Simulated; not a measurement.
**AsP: LDA, GGA and meta-GGA on one cell**

How much do pressure and electronic structure of AsP hang on the functional? The cell is held and solved under LDA, PBEsol, r²SCAN. Some runs scale the volume too.

Method: DFT, scalar-relativistic, functionals as named in each step.

1 further run of the same task is left out (set aside as unsound or not needed).

## 1. The structure to begin with

Symmetry: Fm-3m, No. 225, cubic system. The conventional cell has a = 5.214 Å, b = 5.214 Å, c = 5.214 Å, α = 90.00°, β = 90.00°, γ = 90.00°. As (site symmetry m-3m) has 6 P at 2.61 Å as nearest neighbours. Around P (site symmetry m-3m) lie 6 As at 2.61 Å.

Structure file:

```
As P
1.0
     0.00000    2.60677    2.60677
     2.60677    0.00000    2.60677
     2.60677    2.60677    0.00000
As P
1 1
Direct
  0.00000 0.00000 0.00000
  0.50000 0.50000 0.50000
```

Atoms are numbered in the order of the input: As1, P2.

## 2. LDA, LAPW

Input file input.yaml:

```yaml
crystal:
  lattice:
    - [0.0, 2.6067739334, 2.6067739334]
    - [2.6067739334, 0.0, 2.6067739334]
    - [2.6067739334, 2.6067739334, 0.0]
  atoms:
    - { symbol: As, position: [0.0, 0.0, 0.0] }
    - { symbol: P, position: [0.5, 0.5, 0.5] }
kpoints:
  mp_grid: { grid: [12, 12, 12] }
  band_path:
    path:
      - [0.0, 0.0, 0.0]
      - [0.5, 0.0, 0.5]
      - [0.625, 0.25, 0.625]
      - [0.375, 0.375, 0.75]
      - [0.0, 0.0, 0.0]
      - [0.5, 0.5, 0.5]
      - [0.5, 0.25, 0.75]
      - [0.5, 0.0, 0.5]
    npoints: 5
scf:
  occupations: { method: fermi_dirac, width: 0.08 }
hamiltonian:
  xc: lda
  pseudopotentials: { kind: all_electron, lapw: { basis_error: 0.0005 } }
output:
  forces: true
  stress: true
  eigenvalues: true
```

What it wrote, shortened:

```text
LAPW: plane waves up to 7.663 Å⁻¹, error target 5.0e-4 eV per atom; small_component_spin mean_spin; P in spheres of 1.183 Å, 13 of its electrons in bands, Dirac shells []; As in spheres of 1.424 Å, 23 of its electrons in bands, Dirac shells []
[...]
Pseudopotentials: kind: all_electron
Pseudopotential: As, LAPW, valence charge 23, Koelling and Harmon's equation, gaussian nucleus
Pseudopotential: P, LAPW, valence charge 13, Koelling and Harmon's equation, gaussian nucleus
Functional definition: SPW92
[...]
Crystal: 2 atoms, lattice volume = 35.427 Å³
Basis set: ecut = 223.7107279018613 eV, 283 PW (Γ), exchange–correlation at level 2
Bands: 22, of which v1, the nominal top of the filled ones, is band 18 counted from 1 (17 counted from 0)
Symmetry: 48 space group operations
Space group: Fm-3m (ITA 225), of the structure as read, at distance tolerance 3.3e-5 Å
k-points: 72 of 1728
[...]
SCF iter   1: F=—  HF=-70720.754563 eV  |F-HF|=—  |Δ(HF+E_count)|=         —  Δρ=1.94e-2  dr2=1.45e-1  ethr=4.03e-4  ⟨swp⟩=2.7  Hψ=10581  notcnv=0
[...]
SCF iter   9: F=-70720.713696 eV  HF=-70720.713696 eV  |F-HF|=1.48e-8  |Δ(HF+E_count)|=   4.04e-8  Δρ=9.43e-6  dr2=4.22e-8  ethr=4.18e-10  ⟨swp⟩=2.0  Hψ=4573  notcnv=0
[...]
NSCF: frozen V_eff on 36 k-points
SCF converged after 9 iterations
Free energy (F): -70720.713696 eV
[...]
E sigma→0 (E₀):  -70720.704794 eV
Entropy (-TS):   -0.017803 eV (-8.901 meV/atom)
Fermi energy:    11.636943 eV
[...]
--- Forces (eV/Å), atoms counted from 1 ---
  atom   1  As    -0.00000000     0.00000000    -0.00000000
  atom   2  P      0.00000000    -0.00000000    -0.00000000
[...]
--- Stress (GPa, compression-positive) ---
       -4.982684      -0.000000       0.000000
       -0.000000      -4.982684       0.000000
        0.000000       0.000000      -4.982684
  P = ⅓ Tr σ = -4.9827 GPa (-49.827 kbar)
--- Band table (eV; the first three rows and the last of 72) ---
  k-point 0: bands = ["-173.1150", "-156.3191", "-117.0309", "-117.0309", "-117.0309", "-107.6826", "-107.6826", "-107.6826", "-24.5802", "-24.5802", "-24.5776", "-24.5776", "-24.5776", "-3.7087", "7.7233", "9.6684", "9.6684", "9.6684", "15.9438", "15.9438", "15.9438", "17.1125"]
[...]
```

Wall time 7.1 s (1 thread, shared host).

Read from it: pressure -4.98 GPa; no gap.

## 3. LDA, PAW

input.yaml: that of step 2 with these lines changed.

```diff
@@ -25,3 +25,3 @@
   xc: lda
-  pseudopotentials: { kind: all_electron, lapw: { basis_error: 0.0005 } }
+  pseudopotentials: { kind: paw }
 output:
@@ -30 +30,2 @@
   eigenvalues: true
+  efg: { contact_densities: true }
```

What it wrote, shortened:

```text
[...]
Pseudopotentials: kind: paw
Pseudopotential: As, paw, valence charge 15, recommended cutoff 420 eV (normal)
Pseudopotential: P, paw, valence charge 5, recommended cutoff 420 eV (normal)
[... 1 set-up line as earlier in the session ...]
[...]
Crystal: 2 atoms, lattice volume = 35.427 Å³
Basis set: ecut = 420 eV, 701 PW (Γ)
Bands: 14, of which v1, the nominal top of the filled ones, is band 10 counted from 1 (9 counted from 0)
[... 2 set-up lines as earlier in the session ...]
k-points: 72 of 1728
[...]
SCF iter   1: F=—  HF=-5499.437044 eV  |F-HF|=—  |Δ(HF+E_count)|=         —  Δρ=5.61e-3  dr2=1.03e-2  ethr=1.77e-3  ⟨swp⟩=6.0  Hψ=6080  notcnv=0
[...]
SCF iter   6: F=-5499.432048 eV  HF=-5499.432048 eV  |F-HF|=3.46e-9  |Δ(HF+E_count)|=   3.39e-8  Δρ=1.10e-5  dr2=3.03e-8  ethr=5.00e-10  ⟨swp⟩=7.2  Hψ=4929  notcnv=0
[...]
--- Forces (eV/Å), atoms counted from 1 ---
  atom   1  As    -0.00000000     0.00000000     0.00000000
  atom   2  P      0.00000000    -0.00000000     0.00000000
[...]
--- Stress (GPa, compression-positive) ---
       -5.010845       0.000000      -0.000000
        0.000000      -5.010845       0.000000
        0.000000       0.000000      -5.010845
  P = ⅓ Tr σ = -5.0108 GPa (-50.108 kbar)
--- PAW observables at the nuclei: V_zz in 10²¹ V/m², potentials from the cell's mean, atoms counted from 1 ---
  atom   1  As V_zz =    +0.000000   η = 0.0000   by run symmetry: forbidden
            electrostatic potential = -4515.955036 V   contact ρ = 234379.012274 e/Å³
  atom   2  P  V_zz =    -0.000000   η = 0.0000   by run symmetry: forbidden
            electrostatic potential = -1496.664269 V   contact ρ = 15889.297239 e/Å³
--- Band table (eV; the first three rows and the last of 72) ---
  k-point 0: bands = ["-25.5597", "-25.5597", "-25.5574", "-25.5574", "-25.5574", "-4.6668", "6.7650", "8.7091", "8.7091", "8.7091", "14.9844", "14.9844", "14.9844", "16.1534"]
[...]
```

Wall time 2.3 s (1 thread, shared host).

This run gives: pressure -5.01 GPa; no gap.

## 4. LDA, LAPW, volume × 0.96

Input file input.yaml:

```yaml
crystal:
  lattice:
    - [0.0, 2.5715429399, 2.5715429399]
    - [2.5715429399, 0.0, 2.5715429399]
    - [2.5715429399, 2.5715429399, 0.0]
  atoms:
    - { symbol: As, position: [0.0, 0.0, 0.0] }
    - { symbol: P, position: [0.5, 0.5, 0.5] }
kpoints:
  mp_grid: { grid: [12, 12, 12] }
scf:
  occupations: { method: fermi_dirac, width: 0.08 }
hamiltonian:
  xc: lda
  pseudopotentials: { kind: all_electron, lapw: { basis_error: 0.0005 } }
output:
  forces: true
  stress: true
  eigenvalues: true
```

What it wrote, shortened:

```text
LAPW: plane waves up to 7.808 Å⁻¹, error target 5.0e-4 eV per atom; small_component_spin mean_spin; P in spheres of 1.167 Å, 13 of its electrons in bands, Dirac shells []; As in spheres of 1.405 Å, 23 of its electrons in bands, Dirac shells []
[...]
[... 4 set-up lines as earlier in the session ...]
[...]
Crystal: 2 atoms, lattice volume = 34.010 Å³
Basis set: ecut = 232.30277210490402 eV, 283 PW (Γ), exchange–correlation at level 2
Bands: 22, of which v1, the nominal top of the filled ones, is band 18 counted from 1 (17 counted from 0)
[... 1 set-up line as earlier in the session ...]
Space group: Fm-3m (ITA 225), of the structure as read, at distance tolerance 3.2e-5 Å
k-points: 72 of 1728
[...]
SCF iter   1: F=—  HF=-70720.785345 eV  |F-HF|=—  |Δ(HF+E_count)|=         —  Δρ=2.07e-2  dr2=1.53e-1  ethr=4.23e-4  ⟨swp⟩=2.7  Hψ=10572  notcnv=0
[...]
SCF iter   9: F=-70720.743007 eV  HF=-70720.743007 eV  |F-HF|=1.32e-8  |Δ(HF+E_count)|=   2.93e-8  Δρ=9.30e-6  dr2=3.77e-8  ethr=3.64e-10  ⟨swp⟩=2.0  Hψ=4563  notcnv=0
[...]
SCF converged after 9 iterations
Free energy (F): -70720.743007 eV
[...]
E sigma→0 (E₀):  -70720.733795 eV
Entropy (-TS):   -0.018424 eV (-9.212 meV/atom)
Fermi energy:    12.374476 eV
[...]
--- Forces (eV/Å), atoms counted from 1 ---
  atom   1  As    -0.00000000    -0.00000000     0.00000000
  atom   2  P      0.00000000     0.00000000    -0.00000000
[...]
--- Stress (GPa, compression-positive) ---
       -1.551997       0.000000       0.000000
        0.000000      -1.551997       0.000000
        0.000000       0.000000      -1.551997
  P = ⅓ Tr σ = -1.5520 GPa (-15.520 kbar)
--- Band table (eV; the first three rows and the last of 72) ---
[... band rows left out ...]
[...]
```

Run time: 6.3 s. Hardware: 1 thread, shared host.

Read from it: pressure -1.55 GPa; no gap.

## 5. LDA, PAW, volume × 0.96

input.yaml: that of step 4 with these lines changed.

```diff
@@ -14,3 +14,3 @@
   xc: lda
-  pseudopotentials: { kind: all_electron, lapw: { basis_error: 0.0005 } }
+  pseudopotentials: { kind: paw }
 output:
@@ -19 +19,2 @@
   eigenvalues: true
+  efg: { contact_densities: true }
```

What it wrote, shortened:

```text
[...]
[... 4 set-up lines as earlier in the session ...]
[...]
Crystal: 2 atoms, lattice volume = 34.010 Å³
Basis set: ecut = 420 eV, 645 PW (Γ)
Bands: 14, of which v1, the nominal top of the filled ones, is band 10 counted from 1 (9 counted from 0)
[... 2 set-up lines as earlier in the session ...]
k-points: 72 of 1728
[...]
SCF iter   1: F=—  HF=-5499.466381 eV  |F-HF|=—  |Δ(HF+E_count)|=         —  Δρ=5.65e-3  dr2=9.87e-3  ethr=1.77e-3  ⟨swp⟩=6.0  Hψ=6070  notcnv=0
[...]
SCF iter   7: F=-5499.461619 eV  HF=-5499.461619 eV  |F-HF|=5.00e-10  |Δ(HF+E_count)|=   3.18e-8  Δρ=4.99e-6  dr2=8.91e-9  ethr=5.00e-10  ⟨swp⟩=4.0  Hψ=3284  notcnv=0
[...]
--- Forces (eV/Å), atoms counted from 1 ---
  atom   1  As    -0.00000000     0.00000000     0.00000000
  atom   2  P      0.00000000    -0.00000000    -0.00000000
[...]
--- Stress (GPa, compression-positive) ---
       -1.583764       0.000000      -0.000000
        0.000000      -1.583764      -0.000000
       -0.000000      -0.000000      -1.583764
  P = ⅓ Tr σ = -1.5838 GPa (-15.838 kbar)
--- PAW observables at the nuclei: V_zz in 10²¹ V/m², potentials from the cell's mean, atoms counted from 1 ---
  atom   1  As V_zz =    +0.000000   η = 0.0000   by run symmetry: forbidden
            electrostatic potential = -4516.662635 V   contact ρ = 234376.573985 e/Å³
  atom   2  P  V_zz =    +0.000000   η = 0.0000   by run symmetry: forbidden
            electrostatic potential = -1497.383023 V   contact ρ = 15888.617250 e/Å³
--- Band table (eV; the first three rows and the last of 72) ---
  k-point 0: bands = ["-24.9176", "-24.9176", "-24.9144", "-24.9144", "-24.9144", "-4.3874", "7.7832", "9.3062", "9.3062", "9.3062", "15.8333", "15.8333", "15.8333", "16.7253"]
[...]
```

Wall time 1.9 s (1 thread, shared host).

In short: pressure -1.58 GPa; no gap.

## 6. PBEsol, LAPW

Input file input.yaml:

```yaml
crystal:
  lattice:
    - [0.0, 2.6067739334, 2.6067739334]
    - [2.6067739334, 0.0, 2.6067739334]
    - [2.6067739334, 2.6067739334, 0.0]
  atoms:
    - { symbol: As, position: [0.0, 0.0, 0.0] }
    - { symbol: P, position: [0.5, 0.5, 0.5] }
kpoints:
  mp_grid: { grid: [12, 12, 12] }
  band_path:
    path:
      - [0.0, 0.0, 0.0]
      - [0.5, 0.0, 0.5]
      - [0.625, 0.25, 0.625]
      - [0.375, 0.375, 0.75]
      - [0.0, 0.0, 0.0]
      - [0.5, 0.5, 0.5]
      - [0.5, 0.25, 0.75]
      - [0.5, 0.0, 0.5]
    npoints: 5
scf:
  occupations: { method: fermi_dirac, width: 0.08 }
hamiltonian:
  xc: pbesol
  pseudopotentials: { kind: all_electron, lapw: { basis_error: 0.0005 } }
output:
  forces: true
  stress: true
  eigenvalues: true
```

What it wrote, shortened:

```text
LAPW: plane waves up to 7.653 Å⁻¹, error target 5.0e-4 eV per atom; small_component_spin mean_spin; P in spheres of 1.182 Å, 13 of its electrons in bands, Dirac shells []; As in spheres of 1.425 Å, 23 of its electrons in bands, Dirac shells []
[...]
[... 3 set-up lines as earlier in the session ...]
Functional definition: PBEsol
[...]
Crystal: 2 atoms, lattice volume = 35.427 Å³
Basis set: ecut = 223.1583547757189 eV, 283 PW (Γ), exchange–correlation at level 2
Bands: 22, of which v1, the nominal top of the filled ones, is band 18 counted from 1 (17 counted from 0)
[... 2 set-up lines as earlier in the session ...]
k-points: 72 of 1728
[...]
SCF iter   1: F=—  HF=-70774.017724 eV  |F-HF|=—  |Δ(HF+E_count)|=         —  Δρ=1.90e-2  dr2=1.37e-1  ethr=3.81e-4  ⟨swp⟩=2.7  Hψ=10591  notcnv=0
[...]
SCF iter   9: F=-70773.981842 eV  HF=-70773.981842 eV  |F-HF|=1.07e-8  |Δ(HF+E_count)|=   2.72e-8  Δρ=8.45e-6  dr2=3.51e-8  ethr=3.87e-10  ⟨swp⟩=2.0  Hψ=4564  notcnv=0
[...]
NSCF: frozen V_eff on 36 k-points
SCF converged after 9 iterations
Free energy (F): -70773.981842 eV
[...]
E sigma→0 (E₀):  -70773.972791 eV
Entropy (-TS):   -0.018102 eV (-9.051 meV/atom)
Fermi energy:    11.801312 eV
[...]
--- Forces (eV/Å), atoms counted from 1 ---
  atom   1  As    -0.00000000     0.00000000     0.00000000
  atom   2  P      0.00000000    -0.00000000     0.00000000
[...]
--- Stress (GPa, compression-positive) ---
       -3.659712       0.000000      -0.000000
        0.000000      -3.659712      -0.000000
       -0.000000      -0.000000      -3.659712
  P = ⅓ Tr σ = -3.6597 GPa (-36.597 kbar)
--- Band table (eV; the first three rows and the last of 72) ---
[... band rows left out ...]
[...]
```

Wall time 7.2 s (1 thread, shared host).

In short: pressure -3.66 GPa; no gap.

## 7. PBEsol, PAW

input.yaml: that of step 6 with these lines changed.

```diff
@@ -25,3 +25,3 @@
   xc: pbesol
-  pseudopotentials: { kind: all_electron, lapw: { basis_error: 0.0005 } }
+  pseudopotentials: { kind: paw }
 output:
@@ -30 +30,2 @@
   eigenvalues: true
+  efg: { contact_densities: true }
```

What it wrote, shortened:

```text
[...]
[... 4 set-up lines as earlier in the session ...]
[...]
Crystal: 2 atoms, lattice volume = 35.427 Å³
Basis set: ecut = 420 eV, 701 PW (Γ), exchange–correlation on 50×50×50 points (8 copies of the dense FFT grid, shifted against one another)
Bands: 14, of which v1, the nominal top of the filled ones, is band 10 counted from 1 (9 counted from 0)
[... 2 set-up lines as earlier in the session ...]
k-points: 72 of 1728
[...]
SCF iter   1: F=—  HF=-5552.868276 eV  |F-HF|=—  |Δ(HF+E_count)|=         —  Δρ=1.83e-3  dr2=1.60e-3  ethr=1.77e-3  ⟨swp⟩=5.9  Hψ=6046  notcnv=0
[...]
--- Forces (eV/Å), atoms counted from 1 ---
  atom   1  As    -0.00000000    -0.00000000    -0.00000000
  atom   2  P      0.00000000    -0.00000000     0.00000000
[...]
--- Stress (GPa, compression-positive) ---
       -3.679797       0.000000      -0.000000
       -0.000000      -3.679797       0.000000
        0.000000       0.000000      -3.679797
  P = ⅓ Tr σ = -3.6798 GPa (-36.798 kbar)
--- PAW observables at the nuclei: V_zz in 10²¹ V/m², potentials from the cell's mean, atoms counted from 1 ---
  atom   1  As V_zz =    +0.000000   η = 0.0000   by run symmetry: forbidden
            electrostatic potential = -4515.832447 V   contact ρ = 235080.696816 e/Å³
  atom   2  P  V_zz =    +0.000000   η = 0.0000   by run symmetry: forbidden
            electrostatic potential = -1496.281905 V   contact ρ = 15970.991989 e/Å³
--- Band table (eV; the first three rows and the last of 72) ---
  k-point 0: bands = ["-25.3158", "-25.3158", "-25.3143", "-25.3143", "-25.3143", "-4.5222", "7.0316", "8.8641", "8.8641", "8.8641", "15.1903", "15.1903", "15.1903", "16.2377"]
[...]
```

It took 2.4 s on 1 thread, shared host.

In short: pressure -3.68 GPa; no gap.

## 8. PBEsol, LAPW, volume × 0.96

Input file input.yaml:

```yaml
crystal:
  lattice:
    - [0.0, 2.5715429399, 2.5715429399]
    - [2.5715429399, 0.0, 2.5715429399]
    - [2.5715429399, 2.5715429399, 0.0]
  atoms:
    - { symbol: As, position: [0.0, 0.0, 0.0] }
    - { symbol: P, position: [0.5, 0.5, 0.5] }
kpoints:
  mp_grid: { grid: [12, 12, 12] }
scf:
  occupations: { method: fermi_dirac, width: 0.08 }
hamiltonian:
  xc: pbesol
  pseudopotentials: { kind: all_electron, lapw: { basis_error: 0.0005 } }
output:
  forces: true
  stress: true
  eigenvalues: true
```

What it wrote, shortened:

```text
LAPW: plane waves up to 7.799 Å⁻¹, error target 5.0e-4 eV per atom; small_component_spin mean_spin; P in spheres of 1.166 Å, 13 of its electrons in bands, Dirac shells []; As in spheres of 1.406 Å, 23 of its electrons in bands, Dirac shells []
[...]
[... 4 set-up lines as earlier in the session ...]
[...]
Crystal: 2 atoms, lattice volume = 34.010 Å³
Basis set: ecut = 231.7517488645876 eV, 283 PW (Γ), exchange–correlation at level 2
Bands: 22, of which v1, the nominal top of the filled ones, is band 18 counted from 1 (17 counted from 0)
[... 2 set-up lines as earlier in the session ...]
k-points: 72 of 1728
[...]
SCF iter   1: F=—  HF=-70774.035599 eV  |F-HF|=—  |Δ(HF+E_count)|=         —  Δρ=2.02e-2  dr2=1.43e-1  ethr=3.95e-4  ⟨swp⟩=2.7  Hψ=10587  notcnv=0
[...]
SCF iter   9: F=-70773.999174 eV  HF=-70773.999174 eV  |F-HF|=9.20e-9  |Δ(HF+E_count)|=   1.76e-8  Δρ=8.25e-6  dr2=3.08e-8  ethr=3.40e-10  ⟨swp⟩=2.0  Hψ=4563  notcnv=0
[...]
SCF converged after 9 iterations
Free energy (F): -70773.999174 eV
[...]
E sigma→0 (E₀):  -70773.990126 eV
Entropy (-TS):   -0.018095 eV (-9.048 meV/atom)
Fermi energy:    12.540971 eV
[...]
--- Forces (eV/Å), atoms counted from 1 ---
  atom   1  As    -0.00000000     0.00000000    -0.00000000
  atom   2  P      0.00000000     0.00000000     0.00000000
[...]
--- Stress (GPa, compression-positive) ---
       -0.152018      -0.000000       0.000000
       -0.000000      -0.152018       0.000000
        0.000000       0.000000      -0.152018
  P = ⅓ Tr σ = -0.1520 GPa (-1.520 kbar)
--- Band table (eV; the first three rows and the last of 72) ---
[... band rows left out ...]
[...]
```

Wall time 6.4 s (1 thread, shared host).

In short: pressure -0.15 GPa; no gap.

## 9. PBEsol, PAW, volume × 0.96

input.yaml: that of step 8 with these lines changed.

```diff
@@ -14,3 +14,3 @@
   xc: pbesol
-  pseudopotentials: { kind: all_electron, lapw: { basis_error: 0.0005 } }
+  pseudopotentials: { kind: paw }
 output:
@@ -19 +19,2 @@
   eigenvalues: true
+  efg: { contact_densities: true }
```

What it wrote, shortened:

```text
[...]
[... 4 set-up lines as earlier in the session ...]
[...]
Crystal: 2 atoms, lattice volume = 34.010 Å³
Basis set: ecut = 420 eV, 645 PW (Γ), exchange–correlation on 50×50×50 points (8 copies of the dense FFT grid, shifted against one another)
Bands: 14, of which v1, the nominal top of the filled ones, is band 10 counted from 1 (9 counted from 0)
[... 2 set-up lines as earlier in the session ...]
k-points: 72 of 1728
[...]
SCF iter   1: F=—  HF=-5552.885613 eV  |F-HF|=—  |Δ(HF+E_count)|=         —  Δρ=1.88e-3  dr2=1.68e-3  ethr=1.77e-3  ⟨swp⟩=5.9  Hψ=6008  notcnv=0
[...]
--- Forces (eV/Å), atoms counted from 1 ---
  atom   1  As    -0.00000000     0.00000000    -0.00000000
  atom   2  P      0.00000000    -0.00000000     0.00000000
[...]
--- Stress (GPa, compression-positive) ---
       -0.173619       0.000000       0.000000
        0.000000      -0.173619      -0.000000
        0.000000      -0.000000      -0.173619
  P = ⅓ Tr σ = -0.1736 GPa (-1.736 kbar)
--- PAW observables at the nuclei: V_zz in 10²¹ V/m², potentials from the cell's mean, atoms counted from 1 ---
  atom   1  As V_zz =    -0.000000   η = 0.0000   by run symmetry: forbidden
            electrostatic potential = -4516.542422 V   contact ρ = 235078.123786 e/Å³
  atom   2  P  V_zz =    -0.000000   η = 0.0000   by run symmetry: forbidden
            electrostatic potential = -1496.997155 V   contact ρ = 15970.313654 e/Å³
--- Band table (eV; the first three rows and the last of 72) ---
  k-point 0: bands = ["-24.6701", "-24.6701", "-24.6677", "-24.6677", "-24.6677", "-4.2438", "8.0558", "9.4631", "9.4631", "9.4631", "16.0414", "16.0414", "16.0414", "16.8087"]
[...]
```

It took 2.1 s on 1 thread, shared host.

Result: pressure -0.17 GPa; no gap.

## 10. r²SCAN, LAPW

Input file input.yaml:

```yaml
crystal:
  lattice:
    - [0.0, 2.6067739334, 2.6067739334]
    - [2.6067739334, 0.0, 2.6067739334]
    - [2.6067739334, 2.6067739334, 0.0]
  atoms:
    - { symbol: As, position: [0.0, 0.0, 0.0] }
    - { symbol: P, position: [0.5, 0.5, 0.5] }
kpoints:
  mp_grid: { grid: [12, 12, 12] }
  band_path:
    path:
      - [0.0, 0.0, 0.0]
      - [0.5, 0.0, 0.5]
      - [0.625, 0.25, 0.625]
      - [0.375, 0.375, 0.75]
      - [0.0, 0.0, 0.0]
      - [0.5, 0.5, 0.5]
      - [0.5, 0.25, 0.75]
      - [0.5, 0.0, 0.5]
    npoints: 5
scf:
  occupations: { method: fermi_dirac, width: 0.08 }
hamiltonian:
  xc: r2scan
  pseudopotentials: { kind: all_electron, lapw: { basis_error: 0.0005 } }
output:
  forces: true
  stress: true
  eigenvalues: true
```

What it wrote, shortened:

```text
LAPW: plane waves up to 7.650 Å⁻¹, error target 5.0e-4 eV per atom; small_component_spin mean_spin; P in spheres of 1.182 Å, 13 of its electrons in bands, Dirac shells []; As in spheres of 1.425 Å, 23 of its electrons in bands, Dirac shells []
[...]
[... 3 set-up lines as earlier in the session ...]
Functional definition: r2SCAN
[...]
Crystal: 2 atoms, lattice volume = 35.427 Å³
Basis set: ecut = 222.96729093276673 eV, 283 PW (Γ), exchange–correlation at level 3
Bands: 22, of which v1, the nominal top of the filled ones, is band 18 counted from 1 (17 counted from 0)
[... 2 set-up lines as earlier in the session ...]
k-points: 72 of 1728
[...]
the basis was enlarged: its passes take 590.9 KiB over the memory plan, 1 of 1 planned eigensolver slots
[...]
SCF iter   9: F=-70846.763215 eV  HF=-70846.763215 eV  |F-HF|=8.25e-9  |Δ(HF+E_count)|=   5.21e-9  Δρ=7.67e-6  dr2=2.73e-8  dr2_τ=1.51e-8  ethr=3.98e-10  ⟨swp⟩=2.0  Hψ=4561  notcnv=0
[...]
NSCF: frozen V_eff on 36 k-points
SCF converged after 9 iterations
Free energy (F): -70846.763215 eV
[...]
E sigma→0 (E₀):  -70846.754372 eV
Entropy (-TS):   -0.017686 eV (-8.843 meV/atom)
Fermi energy:    11.855350 eV
[...]
--- Forces (eV/Å), atoms counted from 1 ---
  atom   1  As    -0.00000000     0.00000000    -0.00000000
  atom   2  P      0.00000000    -0.00000000     0.00000000
[...]
--- Stress (GPa, compression-positive) ---
       -1.978468      -0.000000       0.000000
       -0.000000      -1.978468       0.000000
        0.000000       0.000000      -1.978468
  P = ⅓ Tr σ = -1.9785 GPa (-19.785 kbar)
--- Band table (eV; the first three rows and the last of 72) ---
[... band rows left out ...]
[...]
```

Wall time 8.7 s (1 thread, shared host).

Result: pressure -1.98 GPa; no gap.

(Continued in part 2 of 2.)
